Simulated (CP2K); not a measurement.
**PM6 run of GeH2ClO (SMILES [O][GeH2][Cl])**

What is the vertical electron affinity of GeH2ClO at PM6? 

The calculation is run with CP2K 2026.2.

5 further runs of the same task are left out: 5 that didn't finish. Runs told in other sessions of the task aren't counted.

**1. The molecule**

GeH2ClO: 5 atoms, total charge 0, spin state doublet. SMILES: `[O][GeH2][Cl]`. Geometry: relaxed at PBE0-D4/def2-TZVP.

Bond lengths: O1–Ge2 1.781 Å, Ge2–Cl3 2.144 Å, Ge2–H4 1.531 Å, Ge2–H5 1.531 Å. Angles: O1–Ge2–Cl3 110.8°, O1–Ge2–H4 106.5°, O1–Ge2–H5 106.5°, Cl3–Ge2–H4 108.2°, Cl3–Ge2–H5 108.2°, H4–Ge2–H5 116.7°.

**2. The energy at PM6**

molecule.xyz reads:

```xyz
5

O     -0.272400    -0.591800     1.625500
Ge     0.123700    -0.081200    -0.034500
Cl    -1.347100     1.290100    -0.778900
H      0.081000    -1.343800    -0.899000
H      1.464600     0.653000     0.045400
```

job.inp reads:

```
&GLOBAL
  PROJECT_NAME job
  RUN_TYPE ENERGY
  PRINT_LEVEL MEDIUM
&END

&FORCE_EVAL
  METHOD QUICKSTEP
  &DFT
    CHARGE 0
    MULTIPLICITY 2
    UNRESTRICTED_KOHN_SHAM T
    &QS
      METHOD PM6
      EPS_DEFAULT 1.0E-10
      &SE
        &COULOMB
          CUTOFF [angstrom] 50
          RC_RANGE [angstrom] 0
        &END
        &EXCHANGE
          CUTOFF [angstrom] 50
          RC_RANGE [angstrom] 0
        &END
      &END
    &END
    &POISSON
      PERIODIC NONE
      POISSON_SOLVER ANALYTIC
    &END
    &SCF
      SCF_GUESS ATOMIC
      EPS_SCF 1.0E-06
      MAX_SCF 150
      ADDED_MOS 4
      &DIAGONALIZATION
        ALGORITHM STANDARD
      &END
      &MIXING
        METHOD DIRECT_P_MIXING
        ALPHA 0.4
      &END
    &END
    &PRINT
      &MOMENTS
        PERIODIC F
        REFERENCE COM
        MAX_MOMENT 1
      &END
      &MO ON
        ENERGIES T
        OCCUPATION_NUMBERS T
        NDIGITS 6
        &EACH
          QS_SCF 0
        &END
        ADD_LAST NUMERIC
      &END
      &HIRSHFELD OFF
      &END
    &END
  &END
  &SUBSYS
    &CELL
      ABC [angstrom] 18.8 18.6 18.5
      PERIODIC NONE
    &END
    &TOPOLOGY
      COORD_FILE_NAME molecule.xyz
      COORD_FILE_FORMAT XYZ
      &CENTER_COORDINATES
      &END
    &END
  &END
&END
```

The run is started by

```console
$ OMP_NUM_THREADS=1 cp2k.psmp -i job.inp -o job.out
```

What it wrote:

```text
CP2K| version string:                                       CP2K version 2026.2
[...]
 GLOBAL| Method name                                                        CP2K
[...]
 GLOBAL| Run type                                                         ENERGY
[...]
                             - Atoms:                                          5
[...]
                             - Spherical basis functions:                     19
[...]
 Number of electrons:                                                         10
[...]
     1 P_Mix/Diag. 0.40E+00    0.0     0.33398667       -21.4802275958 -2.15E+01
[...]
    23 DIIS/Diag.  0.36E-06    0.0     0.00000068       -23.9573185752 -1.63E-11
  *** SCF run converged in    23 steps ***
  Core-core repulsion energy [eV]:                            666.00251235562416
  Core Hamiltonian energy [eV]:                             -1051.86445707904818
  Two-electron integral energy [eV]:                         -532.09969439797214
  Electronic energy [eV]:                                   -1317.91430427803402
  Total energy [eV]:                                         -651.91179192240998
  Atomic reference energy [eV]:                               651.44275654413673
  Heat of formation [kcal/mol]:                               -10.81621363248998
[...]
 SE_DIPOLE| Moment [Debye]         -2.84672391       1.30013546       1.42208730
 SE_DIPOLE| Derivative [a.u.]       0.00000000       0.00000000       0.00000000
 ENERGY| Total FORCE_EVAL ( QS ) energy [hartree]            -23.957318575157238
[...]
```

Run time: 0.24 s. Hardware: 1 thread of Arm Neoverse V2, shared host.

**3. The singlet anion**

molecule.xyz is that of step 2.

mol.inp reads:

```
&GLOBAL
 PROJECT mol
 RUN_TYPE ENERGY
 PRINT_LEVEL MEDIUM
&END GLOBAL

&FORCE_EVAL
 METHOD Quickstep
 &DFT
  CHARGE -1
  MULTIPLICITY 1
  &QS
   METHOD PM6
   EPS_DEFAULT 1.0E-10
   &SE
    &COULOMB
     CUTOFF [angstrom] 50
     RC_RANGE [angstrom] 0
    &END COULOMB
    &EXCHANGE
     CUTOFF [angstrom] 50
     RC_RANGE [angstrom] 0
    &END EXCHANGE
   &END SE
  &END QS
  &POISSON
   PERIODIC NONE
   POISSON_SOLVER ANALYTIC
  &END POISSON
  &SCF
   SCF_GUESS ATOMIC
   EPS_SCF 1.0E-06
   MAX_SCF 150
   ADDED_MOS 4
   &DIAGONALIZATION
    ALGORITHM STANDARD
   &END DIAGONALIZATION
   &MIXING
    METHOD DIRECT_P_MIXING
    ALPHA 0.4
   &END MIXING
  &END SCF
  &PRINT
   &MOMENTS
    PERIODIC F
    REFERENCE COM
    MAX_MOMENT 1
   &END MOMENTS
   &MO ON
    ENERGIES T
    OCCUPATION_NUMBERS T
    NDIGITS 6
    &EACH
     QS_SCF 0
    &END EACH
    ADD_LAST NUMERIC
   &END MO
   &HIRSHFELD OFF
   &END HIRSHFELD
  &END PRINT
 &END DFT
 &SUBSYS
  &CELL
   ABC [angstrom] 18.8 18.6 18.5
   PERIODIC NONE
  &END CELL
  &TOPOLOGY
   COORD_FILE_NAME molecule.xyz
   COORD_FILE_FORMAT XYZ
   &CENTER_COORDINATES
   &END CENTER_COORDINATES
  &END TOPOLOGY
 &END SUBSYS
&END FORCE_EVAL
```

The run is started by

```console
$ OMP_NUM_THREADS=1 cp2k.psmp mol.inp > mol.out
```

What it wrote:

```text
CP2K| version string:                                       CP2K version 2026.2
[...]
 GLOBAL| Method name                                                        CP2K
[...]
 GLOBAL| Run type                                                         ENERGY
[...]
                             - Atoms:                                          5
[...]
                             - Spherical basis functions:                     19
[...]
 Number of electrons:                                                         20
[...]
     1 P_Mix/Diag. 0.40E+00    0.0     0.68054152       -20.7442380162 -2.07E+01
[...]
    16 DIIS/Diag.  0.51E-07    0.0     0.00000010       -24.0607914739 -1.69E-12
  *** SCF run converged in    16 steps ***
  Core-core repulsion energy [eV]:                            666.00251235562416
  Core Hamiltonian energy [eV]:                             -1107.30925902481499
  Two-electron integral energy [eV]:                         -426.84137204034124
  Electronic energy [eV]:                                   -1320.72994504498547
  Total energy [eV]:                                         -654.72743268936131
  Atomic reference energy [eV]:                               651.44275654413673
  Heat of formation [kcal/mol]:                               -75.74643736062663
[...]
 SE_DIPOLE| Moment [Debye]         -2.65539600      -0.81891519       5.62248194
 SE_DIPOLE| Derivative [a.u.]       0.00000000       0.00000000       0.00000000
 ENERGY| Total FORCE_EVAL ( QS ) energy [hartree]            -24.060791473918798
[...]
```

Run time: 0.22 s. Hardware: 1 thread of Arm Neoverse V2, shared host.

**4. Results**

At PM6:

```
                                           quantity           value
                      doublet GeH2ClO: total energy    -23.95732 Eh
                     doublet GeH2ClO: dipole moment          3.44 D
doublet GeH2ClO: HOMO energy (highest over α and β)       -10.35 eV
 doublet GeH2ClO: LUMO energy (lowest over α and β)        -2.13 eV
                 doublet GeH2ClO: heat of formation  -10.8 kcal/mol
                        singlet anion: total energy    -24.06079 Eh
                         singlet anion: HOMO energy        -3.64 eV
                         singlet anion: LUMO energy         4.74 eV
                       singlet anion: HOMO–LUMO gap         8.38 eV
                   singlet anion: heat of formation  -75.7 kcal/mol
  vertical electron affinity (to the singlet anion)        2.816 eV
```

**Reading.** At fixed nuclei the extra electron is bound by 2.82 eV (65 kcal/mol). A minimal valence basis can't be trusted even for the sign of an electron affinity.
